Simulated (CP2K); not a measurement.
# GeSe (Germanium monoselenide) at PM6

Aim: the vertical ionisation energy of GeSe (Germanium monoselenide) at PM6, from 2 runs. 

The calculation is run with CP2K 2026.2.

13 further runs of the same task are left out: 11 that didn't finish, 2 set aside as unsound or not needed.

### Step 1. The system as given

The species is GeSe (2 atoms), meant as a singlet with charge 0. As SMILES, `[Ge-]#[Se+]`. Geometry: the measured bond length.

Bond lengths: Ge1–Se2 2.135 Å.

### Step 2. A single-point energy at PM6

Input file gas.inp:

```
&FORCE_EVAL
   METHOD QS
   &DFT
      # Quickstep
      &QS
         METHOD PM6
         EPS_DEFAULT 1.0E-10
         &SE
            &COULOMB
               CUTOFF [angstrom] 50
               RC_RANGE [angstrom] 0
            &END COULOMB
            &EXCHANGE
               CUTOFF [angstrom] 50
               RC_RANGE [angstrom] 0
            &END EXCHANGE
         &END SE
      &END QS
      # cluster boundary conditions
      &POISSON
         PERIODIC NONE
         POISSON_SOLVER ANALYTIC
      &END POISSON
      # SCF settings
      &SCF
         SCF_GUESS ATOMIC
         EPS_SCF 1.0E-06
         MAX_SCF 80
         ADDED_MOS 8
         &DIAGONALIZATION
            ALGORITHM STANDARD
         &END DIAGONALIZATION
         &MIXING
            METHOD DIRECT_P_MIXING
            ALPHA 0.4
         &END MIXING
      &END SCF
      # extra output
      &PRINT
         &MOMENTS
            PERIODIC F
            REFERENCE COM
            MAX_MOMENT 1
         &END MOMENTS
         &MO ON
            ENERGIES T
            OCCUPATION_NUMBERS T
            NDIGITS 6
            &EACH
               QS_SCF 0
            &END EACH
            ADD_LAST NUMERIC
         &END MO
         &HIRSHFELD OFF
         &END HIRSHFELD
      &END PRINT
   &END DFT
   # structure
   &SUBSYS
      # vacuum box
      &CELL
         ABC 10 10 12.1
         PERIODIC NONE
      &END CELL
      &COORD
         UNIT bohr
         Ge     0.0000000     0.0000000     0.0000000
         Se     0.0000000     0.0000000     4.0338642
      &END COORD
      &TOPOLOGY
         &CENTER_COORDINATES
         &END CENTER_COORDINATES
      &END TOPOLOGY
   &END SUBSYS
&END FORCE_EVAL

&GLOBAL
   PROJECT_NAME gas
   RUN_TYPE ENERGY
   PRINT_LEVEL MEDIUM
&END GLOBAL
```

Run with:

```console
$ OMP_NUM_THREADS=1 cp2k.psmp -i gas.inp > gas.out 2>&1
```

Output:

```text
CP2K| version string:                                       CP2K version 2026.2
[...]
 GLOBAL| Method name                                                        CP2K
[...]
 GLOBAL| Run type                                                         ENERGY
[...]
 *** WARNING in qs_environment.F:2210 :: More added MOs requested than     ***
 *** available. The full set of unoccupied MOs will be used. Use           ***
 *** 'ADDED_MOS -1' to always use all available MOs and to get rid of this ***
[...]
                             - Atoms:                                          2
[...]
                             - Spherical basis functions:                      8
[...]
 Number of electrons:                                                         10
[...]
     1 P_Mix/Diag. 0.40E+00    0.0     0.99514436        -6.9358246999 -6.94E+00
[...]
    14 DIIS/Diag.  0.33E-07    0.0     0.00000050        -8.1318178566 -1.80E-12
  *** SCF run converged in    14 steps ***
  Core-core repulsion energy [eV]:                            115.19559914817214
  Core Hamiltonian energy [eV]:                              -322.68408628572871
  Two-electron integral energy [eV]:                          -27.57906002041958
  Electronic energy [eV]:                                    -336.47361629593854
  Total energy [eV]:                                         -221.27801714776635
  Atomic reference energy [eV]:                               222.18272319556692
  Heat of formation [kcal/mol]:                                20.86301874208626
[...]
 SE_DIPOLE| Moment [Debye]         -0.00000000       0.00000000       0.43409864
 SE_DIPOLE| Derivative [a.u.]       0.00000000       0.00000000       0.00000000
 ENERGY| Total FORCE_EVAL ( QS ) energy [hartree]             -8.131817856608265
[...]
```

It took 0.22 s on 1 thread of Arm Neoverse V2, shared host.

### Step 3. The doublet cation

Input file calc.inp:

```
&GLOBAL
   PROJECT_NAME calc
   RUN_TYPE ENERGY
   PRINT_LEVEL MEDIUM
&END GLOBAL

&FORCE_EVAL
   METHOD QS
   &DFT
      CHARGE 1
      MULTIPLICITY 2
      UKS T
      &QS
         METHOD PM6
         EPS_DEFAULT 1.0E-10
         &SE
            &COULOMB
               CUTOFF [angstrom] 50
               RC_RANGE [angstrom] 0
            &END COULOMB
            &EXCHANGE
               CUTOFF [angstrom] 50
               RC_RANGE [angstrom] 0
            &END EXCHANGE
         &END SE
      &END QS
      &POISSON
         PERIODIC NONE
         POISSON_SOLVER ANALYTIC
      &END POISSON
      ! SCF settings
      &SCF
         SCF_GUESS ATOMIC
         EPS_SCF 1.0E-06
         MAX_SCF 80
         ADDED_MOS 8
         &DIAGONALIZATION
            ALGORITHM STANDARD
         &END DIAGONALIZATION
         &MIXING
            METHOD DIRECT_P_MIXING
            ALPHA 0.4
         &END MIXING
      &END SCF
      ! extra output
      &PRINT
         &MOMENTS
            PERIODIC F
            REFERENCE COM
            MAX_MOMENT 1
         &END MOMENTS
         &MO ON
            ENERGIES T
            OCCUPATION_NUMBERS T
            NDIGITS 6
            &EACH
               QS_SCF 0
            &END EACH
            ADD_LAST NUMERIC
         &END MO
         &HIRSHFELD OFF
         &END HIRSHFELD
      &END PRINT
   &END DFT
   ! structure
   &SUBSYS
      &CELL
         ABC 10 10 12.1
         PERIODIC NONE
      &END CELL
      &COORD
         UNIT bohr
         Ge     0.0000000     0.0000000     0.0000000
         Se     0.0000000     0.0000000     4.0338642
      &END COORD
      &TOPOLOGY
         &CENTER_COORDINATES
         &END CENTER_COORDINATES
      &END TOPOLOGY
   &END SUBSYS
&END FORCE_EVAL
```

Run with:

```console
$ OMP_NUM_THREADS=1 cp2k.psmp -i calc.inp -o calc.out
```

Output:

```text
CP2K| version string:                                       CP2K version 2026.2
[...]
 GLOBAL| Method name                                                        CP2K
[...]
 GLOBAL| Run type                                                         ENERGY
[...]
 *** WARNING in qs_environment.F:2191 :: More ADDED_MOs requested for beta ***
 *** spin than available.                                                  ***
 *** WARNING in qs_environment.F:2210 :: More added MOs requested than     ***
 *** available. The full set of unoccupied MOs will be used. Use           ***
 *** 'ADDED_MOS -1' to always use all available MOs and to get rid of this ***
[...]
                             - Atoms:                                          2
[...]
                             - Spherical basis functions:                      8
[...]
 Number of electrons:                                                          5
[...]
     1 P_Mix/Diag. 0.40E+00    0.0     0.68750000        -6.5475530679 -6.55E+00
[...]
    18 DIIS/Diag.  0.12E-06    0.0     0.00000049        -7.7944234518 -7.90E-12
  *** SCF run converged in    18 steps ***
  Core-core repulsion energy [eV]:                            115.19559914817214
  Core Hamiltonian energy [eV]:                              -292.62237702017626
  Two-electron integral energy [eV]:                          -69.34054123338609
  Electronic energy [eV]:                                    -327.29264763686928
  Total energy [eV]:                                         -212.09704848869717
  Atomic reference energy [eV]:                               222.18272319556692
  Heat of formation [kcal/mol]:                               232.58120242210956
[...]
 SE_DIPOLE| Moment [Debye]          0.00000000      -0.00000000       1.08442572
 SE_DIPOLE| Derivative [a.u.]       0.00000000       0.00000000       0.00000000
 ENERGY| Total FORCE_EVAL ( QS ) energy [hartree]             -7.794423451844938
[...]
```

Wall time 0.22 s (1 thread of Arm Neoverse V2, shared host).

### Step 4. Results

At PM6:

| quantity | value |
| --- | --- |
| singlet GeSe: total energy | -8.13182 Eh |
| singlet GeSe: dipole moment | 0.43 D |
| singlet GeSe: HOMO energy | -9.31 eV |
| singlet GeSe: LUMO energy | -1.76 eV |
| singlet GeSe: HOMO–LUMO gap | 7.56 eV |
| singlet GeSe: heat of formation | 20.9 kcal/mol |
| doublet cation: total energy | -7.79442 Eh |
| doublet cation: HOMO energy (highest over α and β) | -14.07 eV |
| doublet cation: LUMO energy (lowest over α and β) | -8.94 eV |
| doublet cation: heat of formation | 232.6 kcal/mol |
| vertical ionisation energy (to the doublet cation) | 9.181 eV |

**Reading.** Removing an electron at fixed nuclei costs 9.18 eV (212 kcal/mol).
